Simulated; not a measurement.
# MoS: magnetic states

This session on MoS sets out to find which magnetic order is lowest, then follow the energy without spin against volume.

Program: an electronic-structure code. Level of theory: DFT PBE, scalar-relativistic, plane waves, PAW. These are calculated values, not measurements.

2 further runs of the same task are left out: 2 set aside as unsound or not needed.

**1. The starting structure**

The structure is cubic, space group Fm-3m (No. 225). The conventional cell has a = 4.957 Å, b = 4.957 Å, c = 4.957 Å, α = 90.00°, β = 90.00°, γ = 90.00°. Around Mo (site symmetry m-3m) lie 6 S at 2.48 Å. Around S (site symmetry m-3m) lie 6 Mo at 2.48 Å.

Structure file:

```cif
data_structure
_symmetry_space_group_name_H-M 'Fm-3m'
_symmetry_Int_Tables_number 225
_cell_length_a 4.9570
_cell_length_b 4.9570
_cell_length_c 4.9570
_cell_angle_alpha 90.000
_cell_angle_beta 90.000
_cell_angle_gamma 90.000
_cell_volume 121.80
loop_
_atom_site_label
_atom_site_type_symbol
_atom_site_symmetry_multiplicity
_atom_site_Wyckoff_symbol
_atom_site_fract_x
_atom_site_fract_y
_atom_site_fract_z
_atom_site_occupancy
Mo1 Mo 4 a 0.00000 0.00000 0.00000 1
S1 S 4 b 0.50000 0.00000 0.00000 1
```

This cell was relaxed beforehand with the same method: volume 15.22 Å³/atom, gap on the mesh none (metal).

This is a hypothetical structure, made by putting the elements on a prototype's sites.

**2. Magnetic start: no spin polarisation**

input.yaml reads:

```yaml
crystal:
  lattice:
    - [0.0, 2.4784774199, 2.4784774199]
    - [2.4784774199, 0.0, 2.4784774199]
    - [2.4784774199, 2.4784774199, 0.0]
  atoms:
    - { symbol: Mo, position: [0.0, 0.0, 0.0] }
    - { symbol: S, position: [0.5, 0.5, 0.5] }
basis:
  ecutwfc: 420
kpoints:
  mp_grid: { grid: [14, 14, 14] }
hamiltonian:
  xc: pbe
scf:
  occupations: { method: gaussian, width: 0.1 }
  lower_state_search: "off"
output:
  forces: true
  stress: true
  eigenvalues: true
```

On the command line:

```
> dft run input.yaml --threads 1 --pin off --max-ram 2560MiB --backend cpu --events-out ev --progress --plain --runs-dir out
```

Output, cut to the lines that bear on the results:

```text
Warning: RAYON_NUM_THREADS=1 ignored (pool sized by the plan → 1); use --threads N
[...]
Pseudopotentials: kind: paw
Pseudopotential: Mo, paw, valence charge 14, recommended cutoff 420 eV (normal), Mo.paw
Pseudopotential: S, paw, valence charge 6, recommended cutoff 420 eV (normal), S.paw
Functional definition: PBE
[...]
Crystal: 2 atoms, lattice volume = 30.450 Å³
Basis set: ecut = 420 eV, 609 PW (Γ), exchange–correlation on 48×48×48 points (8 copies of the dense FFT grid, shifted against one another)
Bands: 14, of which v1, the nominal top of the filled ones, is band 10 counted from 1 (9 counted from 0)
Symmetry: 48 space group operations
Space group: Fm-3m (ITA 225), of the structure as read, at distance tolerance 3.1e-5 Å
k-points: 104 of 2744
[...]
SCF iter   1: F=—  HF=-5857.680078 eV  |F-HF|=—  |Δ(HF+E_count)|=         —  Δρ=3.65e-3  dr2=5.72e-3  ethr=1.77e-3  ⟨swp⟩=5.0  Hψ=8279  notcnv=0
[...]
SCF iter   6: F=-5857.677901 eV  HF=-5857.677901 eV  |F-HF|=1.35e-10  |Δ(HF+E_count)|=   5.99e-8  Δρ=3.48e-6  dr2=2.54e-9  ethr=3.84e-10  ⟨swp⟩=2.3  Hψ=5130  notcnv=0
[...]
SCF converged after 6 iterations
Free energy (F): -5857.677901 eV
[...]
E sigma→0 (E₀):  -5857.670977 eV
Entropy (-TS):   -0.013849 eV (-6.925 meV/atom)
Fermi energy:    16.743555 eV
[...]
--- Forces (eV/Å), atoms counted from 1 ---
  atom   1  Mo    -0.00000000     0.00000000     0.00000000
  atom   2  S      0.00000000     0.00000000     0.00000000
[...]
--- Stress (GPa, compression-positive) ---
       -0.026522      -0.000000       0.000000
        0.000000      -0.026522       0.000000
       -0.000000       0.000000      -0.026522
  P = ⅓ Tr σ = -0.0265 GPa (-0.265 kbar)
--- Band table (eV; the first three rows and the last of 104) ---
  k-point 0: bands = ["-44.7242", "-18.7945", "-18.7945", "-18.7945", "0.4190", "13.7836", "13.7836", "13.7836", "14.3532", "14.3532", "14.3532", "14.7692", "14.7692", "20.2257"]
[...]
```

Wall time 3.6 s (1 thread of Intel Xeon Platinum 8259CL at 2.50GHz (Skylake/Cascade Lake), shared host); peak memory 0.38 GiB.

This run gives -2928.8355 eV/atom at zero smearing, pressure -0.03 GPa and no gap on the mesh.

**3. Magnetic start: large parallel starting moments**

input.yaml, as its differences from that of step 2:

```diff
@@ -6,3 +6,3 @@
   atoms:
-    - { symbol: Mo, position: [0.0, 0.0, 0.0] }
+    - { symbol: Mo, position: [0.0, 0.0, 0.0], spin: 3.5 }
     - { symbol: S, position: [0.5, 0.5, 0.5] }
@@ -21 +21,8 @@
   eigenvalues: true
+  populations: true
+  write_density: true
+  write_potential: true
+  elf: true
+  volumetric_format: npy
+magnetization:
+  spin_polarized: true
```

On the command line:

```
> dft run input.yaml --threads 1 --pin off --max-ram 2560MiB --backend cpu --events-out ev --progress --plain --runs-dir out
```

Output, cut to the lines that bear on the results:

```text
Warning: RAYON_NUM_THREADS=1 ignored (pool sized by the plan → 1); use --threads N
[...]
[... 4 set-up lines as earlier in the session ...]
[...]
Crystal: 2 atoms, lattice volume = 30.450 Å³
Basis set: ecut = 420 eV, 609 PW (Γ), exchange–correlation on 48×48×48 points (8 copies of the dense FFT grid, shifted against one another)
Bands: 16, of which v1, the nominal top of the filled ones, is band 10 counted from 1 (9 counted from 0)
[... 2 set-up lines as earlier in the session ...]
Magnetic group: BNS 225.116 (UNI 1618), of the structure as read, at distance tolerance 3.1e-5 Å
k-points: 104 of 2744
[...]
Starting moments: Σ|m| = 3.5 μB on 1 of 2 sites
[...]
WARN: the starting moments were not kept: the SCF closed with an absolute magnetisation of 4.1e-5 μB, where they sum to 3.5 μB in size (1 site). That is at most 0.1 of that sum. Measured as dr2_m measures the in/out step, that magnetisation stands 5.1e-10 eV from none, at or under the [...]
Spin contamination: 0.0000 ħ² per cell (⟨S²⟩ above its minimum at these occupations)
Per-site moments (μB) at R_I (Å): [(3.160872064609433e-5, 1.02237193570875), (-1.2647209728403254e-7, 1.02237193570875)]
Free energy (F): -5857.677901 eV
[...]
E sigma→0 (E₀):  -5857.670977 eV
Entropy (-TS):   -0.013849 eV (-6.925 meV/atom)
Fermi energy:    16.743540 eV
[...]
--- Forces (eV/Å), atoms counted from 1 ---
  atom   1  Mo    -0.00000000     0.00000000     0.00000000
  atom   2  S      0.00000000    -0.00000000    -0.00000000
[...]
--- Stress (GPa, compression-positive) ---
       -0.026504       0.000000       0.000000
       -0.000000      -0.026504       0.000000
        0.000000      -0.000000      -0.026504
  P = ⅓ Tr σ = -0.0265 GPa (-0.265 kbar)
--- Band table (eV; the first three rows and the last of 208) ---
  k-point 0 ↑: bands = ["-44.7243", "-18.7946", "-18.7946", "-18.7946", "0.4190", "13.7836", "13.7836", "13.7836", "14.3532", "14.3532", "14.3532", "14.7692", "14.7692", "20.2257", "25.4161", "28.9010"]
[...]
--- Löwdin populations: 2 sites ---
  site symbol       q [e]    m [muB]
     0     Mo     13.8643     0.0000
     1      S      5.9733    -0.0000
  spilling = 0.008121 (of n_electrons = 20.000000)
```

Run time: 16 s. Hardware: 1 thread of Intel Xeon Platinum 8259CL at 2.50GHz (Skylake/Cascade Lake), shared host; peak memory 0.43 GiB.

Site by site:

| atom | Löwdin electrons |
| --- | --- |
| Mo1 | 13.86 |
| S2 | 5.97 |

The Löwdin counts miss 0.16 of the 20 electrons, which the atomic orbitals do not span, so they are no charges.

The maps below are laid out on this run's own conventional cell (a, b, c = 4.957, 4.957, 4.957 Å).

Density in a lattice plane of the grid's cell (edges 4.96 and 4.96 Å, at 0.000 of the third edge), which holds Mo and S.

Ten even steps from '0' (-0.02 e/Å³) to '9' (6.50 e/Å³):
```
997420001111011110002479
765210001111111110001256
322100000011111000000122
110000000000100000000001
000000000000000000000000
100000000001110000000000
111000000122322100000011
111110001256765210001111
011110002479997420001111
001110012589998521001110
011110002479997420001111
111110001256765210001111
111000000122322100000011
100000000001110000000000
000000000000000000000000
110000000000100000000001
322100000011111000000122
765210001111111110001256
997420001111011110002479
998521001110001110012589
```
Columns run along the first of these edges and rows up along the second, over one cell in 24 and 20 even steps from the bottom left corner. Atoms in the plane (fractional): Mo at (0.00, 0.00), Mo at (0.50, 0.50), S at (0.00, 0.50), S at (0.50, 0.00).

ELF in the same plane.

Values, 12 rows by 12 columns:
```
0.67 0.72 0.37 0.32 0.77 0.71 0.41 0.71 0.77 0.32 0.37 0.73
0.44 0.37 0.19 0.25 0.58 0.77 0.81 0.77 0.58 0.25 0.19 0.37
0.35 0.32 0.25 0.20 0.25 0.32 0.35 0.32 0.25 0.20 0.25 0.32
0.81 0.77 0.58 0.25 0.19 0.37 0.44 0.37 0.19 0.25 0.58 0.77
0.41 0.71 0.77 0.32 0.37 0.72 0.67 0.73 0.37 0.32 0.77 0.71
0.02 0.41 0.81 0.35 0.44 0.67 0.24 0.67 0.44 0.35 0.81 0.41
0.41 0.71 0.77 0.32 0.37 0.73 0.67 0.72 0.37 0.32 0.77 0.71
0.81 0.77 0.58 0.25 0.19 0.37 0.44 0.37 0.19 0.25 0.58 0.77
0.35 0.32 0.25 0.20 0.25 0.32 0.35 0.32 0.25 0.20 0.25 0.32
0.44 0.37 0.19 0.25 0.58 0.77 0.81 0.77 0.58 0.25 0.19 0.37
0.67 0.73 0.37 0.32 0.77 0.71 0.41 0.71 0.77 0.32 0.37 0.72
0.24 0.67 0.44 0.35 0.81 0.41 0.02 0.41 0.81 0.35 0.44 0.67
```
Columns run along the first of these edges and rows up along the second, over one cell in 12 and 12 even steps from the bottom left corner. Atoms in the plane (fractional): Mo at (0.00, 0.00), Mo at (0.50, 0.50), S at (0.00, 0.50), S at (0.50, 0.00).

Both are smooth fields of the valence electrons: close to the nuclei they are not physical.

The highest ELF values outside the cores: 0.83 in the shell around S, 0.8 Å from S.

Read-out: -2928.8355 eV/atom at zero smearing, pressure -0.03 GPa and no gap on the mesh. The moments have vanished. The log warns that the starting moments were lost.

**4. Magnetic start: antiferromagnetic, doubled cell, propagation vector (0, 0, 1/2)**

input.yaml reads:

```yaml
crystal:
  lattice:
    - [0.0, 2.4784774199, 2.4784774199]
    - [2.4784774199, 0.0, 2.4784774199]
    - [4.9569548398, 4.9569548398, 0.0]
  atoms:
    - { symbol: Mo, position: [1.0, 0.0, 0.0], spin: 2.0 }
    - { symbol: S, position: [0.5, 0.5, 0.25] }
    - { symbol: Mo, position: [1.0, 0.0, 0.5], spin: -2.0 }
    - { symbol: S, position: [0.5, 0.5, 0.75] }
basis:
  ecutwfc: 420
kpoints:
  mp_grid: { grid: [14, 14, 7] }
hamiltonian:
  xc: pbe
scf:
  occupations: { method: gaussian, width: 0.1 }
  lower_state_search: "off"
output:
  forces: true
  stress: true
  eigenvalues: true
  populations: true
magnetization:
  spin_polarized: true
```

On the command line:

```
> dft run input.yaml --threads 1 --pin off --max-ram 2560MiB --backend cpu --events-out ev --progress --plain --runs-dir out
```

Output, cut to the lines that bear on the results:

```text
Warning: RAYON_NUM_THREADS=1 ignored (pool sized by the plan → 1); use --threads N
[...]
[... 4 set-up lines as earlier in the session ...]
[...]
Crystal: 4 atoms, lattice volume = 60.900 Å³
Basis set: ecut = 420 eV, 1189 PW (Γ), exchange–correlation on 48×48×96 points (8 copies of the dense FFT grid, shifted against one another)
Bands: 27, of which v1, the nominal top of the filled ones, is band 20 counted from 1 (19 counted from 0)
Symmetry: 12 space group operations
Space group: R-3m (ITA 166), of the structure as read, at distance tolerance 3.9e-5 Å
Magnetic group: BNS 166.102 (UNI 1332), of the structure as read, at distance tolerance 3.9e-5 Å
k-points: 144 of 1372
[...]
Starting moments: Σ|m| = 4 μB on 2 of 4 sites
Starting magnetic order: antiferromagnet; a translation exchanges its spin sublattices: spin-degenerate at every k-point
[...]
WARN: the starting moments were not kept: the SCF closed with an absolute magnetisation of 3.5e-5 μB, where they sum to 4 μB in size (2 sites). That is at most 0.1 of that sum. Measured as dr2_m measures the in/out step, that magnetisation stands 2.1e-10 eV from none, at or under the [...]
Per-site moments (μB) at R_I (Å): [(1.3271765714904281e-5, 1.02237193570875), (-1.5817280776437454e-22, 1.02237193570875), (-1.3271765714904281e-5, 1.02237193570875), (7.76491945130832e-23, 1.02237193570875)]
Free energy (F): -11715.355803 eV
[...]
E sigma→0 (E₀):  -11715.341953 eV
Entropy (-TS):   -0.027699 eV (-6.925 meV/atom)
Fermi energy:    16.743543 eV
[...]
--- Forces (eV/Å), atoms counted from 1 ---
  atom   1  Mo     0.00000000     0.00000000     0.00000000
  atom   2  S     -0.00000000    -0.00000000     0.00000000
  atom   3  Mo     0.00000000    -0.00000000    -0.00000000
  atom   4  S      0.00000000     0.00000000    -0.00000000
[...]
--- Stress (GPa, compression-positive) ---
       -0.026495       0.000001      -0.000001
        0.000001      -0.026495      -0.000001
       -0.000001      -0.000001      -0.026495
  P = ⅓ Tr σ = -0.0265 GPa (-0.265 kbar)
--- Band table (eV; the first three rows and the last of 288) ---
[... band rows left out ...]
[...]
--- Löwdin populations: 4 sites ---
  site symbol       q [e]    m [muB]
     0     Mo     13.8643     0.0000
     1      S      5.9733     0.0000
     2     Mo     13.8643    -0.0000
     3      S      5.9733     0.0000
  spilling = 0.008121 (of n_electrons = 40.000000)
```

Run time: 45 s. Hardware: 1 thread of Intel Xeon Platinum 8259CL at 2.50GHz (Skylake/Cascade Lake), shared host; peak memory 0.59 GiB.

This run gives -2928.8355 eV/atom at zero smearing, pressure -0.03 GPa and no gap on the mesh. The moments have vanished. The log warns that the starting moments were lost.

**5. Which state is lowest**

All runs keep the base geometry. A propagation vector, in units of the reciprocal vectors, doubles the cell. Energies are extrapolated to zero smearing. Site moments are spin moments in atom-centred spheres that scale with the neighbour distance.

| start | ends | energy above the lowest (meV/atom) | site moments (μB) | gap on the mesh (eV) | pressure (GPa) | CPU time |
| --- | --- | --- | --- | --- | --- | --- |
| no spin | non-magnetic (imposed) | 0.00 | none | metal | 0.0 | 3.6 s |
| large parallel starting moments | non-magnetic | 0.00 | none over 0.05 | metal | 0.0 | 16 s |
| antiferromagnetic, doubled cell, propagation vector (0, 0, 1/2) | non-magnetic | 0.00 | none over 0.05 | metal | 0.0 | 45 s |

(Continued in part 2 of 2.)
